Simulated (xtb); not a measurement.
# C2H4ClNSi (SMILES [SiH3]N1C=C1Cl) at GFN2-xTB

Wanted: a geometry optimisation of C2H4ClNSi. 

The results are computed with xtb 6.7.1.

7 further runs of the same task are left out: 7 set aside as unsound or not needed.

**1. The structure to begin with**

C2H4ClNSi has 9 atoms, charge 0, and is taken as a singlet. As SMILES, `[SiH3]N1C=C1Cl`. The shape is that of a GFN2-xTB optimisation. The run starts from this shape.

Bond lengths: Si1–N2 1.729 Å, N2–C3 1.535 Å, N2–C4 1.437 Å, C3–C4 1.287 Å, C4–Cl5 1.656 Å, Si1–H6 1.459 Å, Si1–H7 1.459 Å, Si1–H8 1.470 Å, C3–H9 1.055 Å. Some angles: Si1–N2–C3 128.7°, Si1–N2–C4 128.6°, C3–N2–C4 51.2°, N2–C3–C4 60.5°, N2–C4–C3 68.3°, N2–C4–Cl5 138.1°, C3–C4–Cl5 153.5°, N2–Si1–H6 102.9°, N2–Si1–H7 103.2°, N2–Si1–H8 117.4°.

**2. A structure relaxation at GFN2-xTB**

Input file start.xyz:

```xyz
9

Si    -0.936570    -1.012720     0.188020
N     -0.157440     0.341520    -0.553540
C      1.344120     0.617150    -0.713130
C      0.640910     1.365440     0.062190
Cl     0.440940     2.598010     1.150340
H     -2.253820    -0.485070     0.528240
H     -0.956230    -2.009820    -0.876460
H     -0.305000    -1.585200     1.385480
H      2.183080     0.170690    -1.171140
```

On the command line:

```sh
$ xtb start.xyz --opt vtight --gfn 2 > out.txt
```

Log:

```text
* xtb version 6.7.1
   ID    Z sym.   atoms
    1   14 Si     1
    2    7 N      2
    3    6 C      3, 4
    4   17 Cl     5
    5    1 H      6-9

           -------------------------------------------------
          |                Calculation Setup                |
           -------------------------------------------------

          program call               : xtb start.xyz --opt vtight --gfn 2
          coordinate file            : start.xyz
          omp threads                :                     1

           -------------------------------------------------
          |                 G F N 2 - x T B                 |
           -------------------------------------------------

      * Hamiltonian:
        H0-scaling (s, p, d)           1.850000    2.230000    2.230000
        zeta-weighting                 0.500000
      * Dispersion:
        s8                             2.700000
        a1                             0.520000
        a2                             5.000000
        s9                             5.000000
      * Repulsion:
        kExp                           1.500000    1.000000
        rExp                           1.000000
      * Coulomb:
        alpha                          2.000000
        third order                    shell-resolved
        anisotropic                    true
        a3                             3.000000
        a5                             4.000000
        cn-shift                       1.200000
        cn-exp                         4.000000
        max-rad                        5.000000

          ...................................................
          :                      SETUP                      :
          :.................................................:
          :  # basis functions                  36          :
          :  # atomic orbitals                  34          :
          :  # shells                           16          :
          :  # electrons                        28          :
          :  max. iterations                   250          :
          :  Hamiltonian                  GFN2-xTB          :
          :  restarted?                      false          :
          :  GBSA solvation                  false          :
          :  PC potential                    false          :
          :  electronic temp.          300.0000000     K    :
          :  accuracy                    1.0000000          :
          :  -> integral cutoff          0.2500000E+02      :
          :  -> integral neglect         0.1000000E-07      :
          :  -> SCF convergence          0.1000000E-05 Eh   :
          :  -> wf. convergence          0.1000000E-03 e    :
          :  Broyden damping             0.4000000          :
          :  net charge                          0          :
          :  unpaired electrons                  0          :
          ...................................................

 iter      E             dE          RMSdq      gap      omega  full diag
   1    -15.5351782 -0.155352E+02  0.619E+00    3.53       0.0  T
   2    -15.5710621 -0.358838E-01  0.369E+00    3.09       1.0  T
   3    -15.5421501  0.289120E-01  0.297E+00    3.14       1.0  T
[... 11 lines of this table left out ...]
  15    -15.5861123 -0.127264E-09  0.151E-04    2.84     220.7  T

   *** convergence criteria satisfied after 15 iterations ***

         #    Occupation            Energy/Eh            Energy/eV
      -------------------------------------------------------------
         1        2.0000           -1.0807089             -29.4076
       ...           ...                  ...                  ...
         8        2.0000           -0.4876921             -13.2708
         9        2.0000           -0.4681468             -12.7389
        10        2.0000           -0.4527529             -12.3200
[... 8 lines of this table left out ...]
        19                         -0.1517510              -4.1294
       ...                                ...                  ...
        34                          0.9265381              25.2124
      -------------------------------------------------------------
                  HL-Gap            0.1044227 Eh            2.8415 eV
             Fermi-level           -0.2950585 Eh           -8.0290 eV

 SCC (total)                   0 d,  0 h,  0 min,  0.020 sec
 SCC setup                      ...        0 min,  0.000 sec (  1.120%)
 Dispersion                     ...        0 min,  0.000 sec (  0.472%)
 classical contributions        ...        0 min,  0.000 sec (  0.170%)
 integral evaluation            ...        0 min,  0.003 sec ( 13.455%)
 iterations                     ...        0 min,  0.012 sec ( 58.880%)
 molecular gradient             ...        0 min,  0.005 sec ( 24.509%)
 printout                       ...        0 min,  0.000 sec (  1.212%)

[... 3 lines left out ...]
         :: total energy             -15.427829076794 Eh    ::
[... 39 lines left out ...]
          :   energy convergence         0.1000000E-06 Eh   :
          :   grad. convergence          0.2000000E-03 Eh/α :
[... 26 lines left out ...]
 * total energy  :   -15.4278291 Eh     change       -0.4971845E-10 Eh
[... 17 lines left out ...]
 * total energy  :   -15.4278313 Eh     change       -0.2236029E-05 Eh
[... 17 lines left out ...]
 * total energy  :   -15.4278332 Eh     change       -0.1862698E-05 Eh
[... 17 lines left out ...]
 * total energy  :   -15.4278347 Eh     change       -0.1572061E-05 Eh
[... 17 lines left out ...]
 * total energy  :   -15.4278359 Eh     change       -0.1200006E-05 Eh
[... 17 lines left out ...]
 * total energy  :   -15.4278368 Eh     change       -0.8314640E-06 Eh
[... 16 lines left out ...]
 * total energy  :   -15.4278374 Eh     change       -0.5805890E-06 Eh
[... 16 lines left out ...]
 * total energy  :   -15.4278378 Eh     change       -0.4275712E-06 Eh
[... 16 lines left out ...]
 * total energy  :   -15.4278381 Eh     change       -0.3186388E-06 Eh
[... 16 lines left out ...]
 * total energy  :   -15.4278383 Eh     change       -0.2312140E-06 Eh
[... 16 lines left out ...]
 * total energy  :   -15.4278385 Eh     change       -0.1652014E-06 Eh
[... 16 lines left out ...]
 * total energy  :   -15.4278386 Eh     change       -0.1202154E-06 Eh
[... 16 lines left out ...]
 * total energy  :   -15.4278387 Eh     change       -0.9118988E-07 Eh
[... 4 lines left out ...]
   *** GEOMETRY OPTIMIZATION CONVERGED AFTER 13 ITERATIONS ***
[... 2 lines left out ...]
 total energy gain   :        -0.0000096 Eh       -0.0060 kcal/mol
[... 15 lines left out ...]
 final structure:
[... 35 lines left out ...]
          |                Final Singlepoint                |
[... 18 lines left out ...]
          :  -> SCF convergence          0.1000000E-05 Eh   :
          :  -> wf. convergence          0.1000000E-03 e    :
[... 10 lines left out ...]
   *** convergence criteria satisfied after 3 iterations ***
[... 16 lines left out ...]
 SCC (total)                   0 d,  0 h,  0 min,  0.012 sec
 SCC setup                      ...        0 min,  0.000 sec (  1.239%)
 Dispersion                     ...        0 min,  0.000 sec (  0.524%)
 classical contributions        ...        0 min,  0.000 sec (  0.199%)
 integral evaluation            ...        0 min,  0.003 sec ( 22.509%)
 iterations                     ...        0 min,  0.003 sec ( 29.335%)
 molecular gradient             ...        0 min,  0.005 sec ( 43.523%)
 printout                       ...        0 min,  0.000 sec (  2.349%)

         :::::::::::::::::::::::::::::::::::::::::::::::::::::
         ::                     SUMMARY                     ::
         :::::::::::::::::::::::::::::::::::::::::::::::::::::
         :: total energy             -15.427838713730 Eh    ::
         :: gradient norm              0.000026655074 Eh/a0 ::
         :: HOMO-LUMO gap              2.841465148942 eV    ::
         ::.................................................::
         :: SCC energy               -15.586162379266 Eh    ::
         :: -> isotropic ES            0.022361928115 Eh    ::
         :: -> anisotropic ES          0.003206834946 Eh    ::
         :: -> anisotropic XC          0.008742165341 Eh    ::
         :: -> dispersion             -0.006634314436 Eh    ::
         :: repulsion energy           0.158323665536 Eh    ::
         :: add. restraining           0.000000000000 Eh    ::
         :: total charge               0.000000000000 e     ::
         :::::::::::::::::::::::::::::::::::::::::::::::::::::

           -------------------------------------------------
          |                Property Printout                |
           -------------------------------------------------

    * Orbital Energies and Occupations

         #    Occupation            Energy/Eh            Energy/eV
      -------------------------------------------------------------
         1        2.0000           -1.0807036             -29.4074
         2        2.0000           -0.7193376             -19.5742
         3        2.0000           -0.6941918             -18.8899
[... 21 lines of this table left out ...]
        25                          0.0028396               0.0773
       ...                                ...                  ...
        34                          0.9266517              25.2155
      -------------------------------------------------------------
                  HL-Gap            0.1044219 Eh            2.8415 eV
             Fermi-level           -0.2950275 Eh           -8.0281 eV

     #   Z          covCN         q      C6AA      α(0)
     1  14 Si       3.598     0.450    99.386    19.150
     2   7 N        2.629    -0.307    27.896     7.844
     3   6 C        2.819    -0.025    28.608     8.764
[... 5 lines of this table left out ...]
     9   1 H        0.928     0.094     1.843     2.123

 Mol. C6AA /au·bohr⁶  :       1923.611325
 Mol. C8AA /au·bohr⁸  :      66235.378621
 Mol. α(0) /au        :         72.511124

Wiberg/Mayer (AO) data.
largest (>0.10) Wiberg bond orders for each atom

 ---------------------------------------------------------------------------
     #   Z sym  total        # sym  WBO       # sym  WBO       # sym  WBO
 ---------------------------------------------------------------------------
     1  14 Si   3.820 --     2 N    1.100     7 H    0.893     6 H    0.891
                             8 H    0.891
     2   7 N    3.091 --     1 Si   1.100     4 C    0.959     3 C    0.878
     3   6 C    3.917 --     4 C    1.888     9 H    0.963     2 N    0.878
                             5 Cl   0.139
     4   6 C    3.911 --     3 C    1.888     5 Cl   1.056     2 N    0.959
     5  17 Cl   1.261 --     4 C    1.056     3 C    0.139
     6   1 H    0.990 --     1 Si   0.891
     7   1 H    0.990 --     1 Si   0.893
     8   1 H    0.989 --     1 Si   0.891
     9   1 H    0.991 --     3 C    0.963
 ---------------------------------------------------------------------------

Topologies differ in total number of bonds
Writing topology from bond orders to xtbtopo.mol

molecular dipole:
                 x           y           z       tot (Debye)
 q only:        0.430      -0.206      -0.053
   full:        0.582       0.022       0.195       1.562
molecular quadrupole (traceless):
                xx          xy          yy          xz          yz          zz
 q only:        2.448       0.897      -1.541      -1.448      -0.936      -0.907
  q+dip:        1.603      -1.591      -0.849      -2.389       1.431      -0.753
   full:        1.760      -0.080      -0.367      -2.017       1.222      -1.392

           -------------------------------------------------
          |                Geometry Summary                 |
           -------------------------------------------------

      molecular mass/u    :      105.5983743
   center of mass at/Å    :        0.0848826       0.8392197       0.2803001
  moments of inertia/u·Å² :        0.7101878E+02   0.2887562E+03   0.3448200E+03
rotational constants/cm⁻¹ :        0.2373687E+00   0.5838015E-01   0.4888821E-01

 * 7 selected distances

     #   Z          #   Z                                           value/Å
     1  14 Si       2   7 N                                       1.7291605 (max)
     3   6 C        4   6 C                                       1.2866824
     4   6 C        5  17 Cl                                      1.6562752
     1  14 Si       6   1 H                                       1.4592158
     1  14 Si       7   1 H                                       1.4587355
     1  14 Si       8   1 H                                       1.4696346
     3   6 C        9   1 H                                       1.0551110 (min)

 * 5 distinct bonds (by element types)

   Z      Z             #   av. dist./Å        max./Å        min./Å
   1 H    6 C           1     1.0551110     1.0551110     1.0551110
   6 C    6 C           1     1.2866824     1.2866824     1.2866824
   1 H   14 Si          3     1.4625286     1.4696346     1.4587355
   7 N   14 Si          1     1.7291605     1.7291605     1.7291605
   6 C   17 Cl          1     1.6562752     1.6562752     1.6562752

optimized geometry written to: xtbopt.xyz

           -------------------------------------------------
          | TOTAL ENERGY              -15.427838713730 Eh   |
          | GRADIENT NORM               0.000026655074 Eh/α |
          | HOMO-LUMO GAP               2.841465148942 eV   |
           -------------------------------------------------

------------------------------------------------------------------------
------------------------------------------------------------------------
 total:
 * wall-time:     0 d,  0 h,  0 min,  0.251 sec
 *  cpu-time:     0 d,  0 h,  0 min,  0.248 sec
 * ratio c/w:     0.990 speedup
 SCF:
 * wall-time:     0 d,  0 h,  0 min,  0.020 sec
 *  cpu-time:     0 d,  0 h,  0 min,  0.020 sec
 * ratio c/w:     1.000 speedup
 ANC optimizer:
 * wall-time:     0 d,  0 h,  0 min,  0.206 sec
 *  cpu-time:     0 d,  0 h,  0 min,  0.203 sec
 * ratio c/w:     0.988 speedup
```

Standard error:

```text
normal termination of xtb
```

It took 0.33 s on 1 thread of Intel Xeon at 2.50GHz (Skylake/Cascade Lake), shared host.

Steps, from the record of the run:

```
step  energy from the first frame kept (eV)
   0                                 0.0000
   1                                -0.0001
   2                                -0.0001
   3                                -0.0002
   4                                -0.0002
   5                                -0.0002
   6                                -0.0002
   7                                -0.0002
   8                                -0.0002
   9                                -0.0003
  10                                -0.0003
  11                                -0.0003
  12                                -0.0003
```

After the run. Bond lengths: Si1–N2 1.729 Å, N2–C3 1.535 Å, N2–C4 1.437 Å, C3–C4 1.287 Å, C4–Cl5 1.656 Å, Si1–H6 1.459 Å, Si1–H7 1.459 Å, Si1–H8 1.470 Å, C3–H9 1.055 Å. Some angles: Si1–N2–C3 128.9°, Si1–N2–C4 128.7°, C3–N2–C4 51.2°, N2–C3–C4 60.5°, N2–C4–C3 68.3°, N2–C4–Cl5 138.1°, C3–C4–Cl5 153.5°, N2–Si1–H6 103.0°, N2–Si1–H7 103.0°, N2–Si1–H8 117.5°.

**3. Results**

At GFN2-xTB:

```
                      quantity          value
       total energy at the end   -15.42784 Eh
                 dipole moment         1.56 D
                   HOMO energy       -9.45 eV
                   LUMO energy       -6.61 eV
                 HOMO–LUMO gap        2.84 eV
             dispersion energy  -17.42 kJ/mol
mean polarisability (D4 model)     72.5 bohr³
```

What this shows: At the final geometry: Bond lengths: Si1–N2 1.729 Å, N2–C3 1.535 Å, N2–C4 1.437 Å, C3–C4 1.287 Å, C4–Cl5 1.656 Å, Si1–H6 1.459 Å, Si1–H7 1.459 Å, Si1–H8 1.470 Å, C3–H9 1.055 Å. Some angles: Si1–N2–C3 128.9°, Si1–N2–C4 128.7°, C3–N2–C4 51.2°, N2–C3–C4 60.5°, N2–C4–C3 68.3°, N2–C4–Cl5 138.1°, C3–C4–Cl5 153.5°, N2–Si1–H6 103.0°, N2–Si1–H7 103.0°, N2–Si1–H8 117.5°. The optimisation took 13 steps and changed the energy by -0.000 eV.
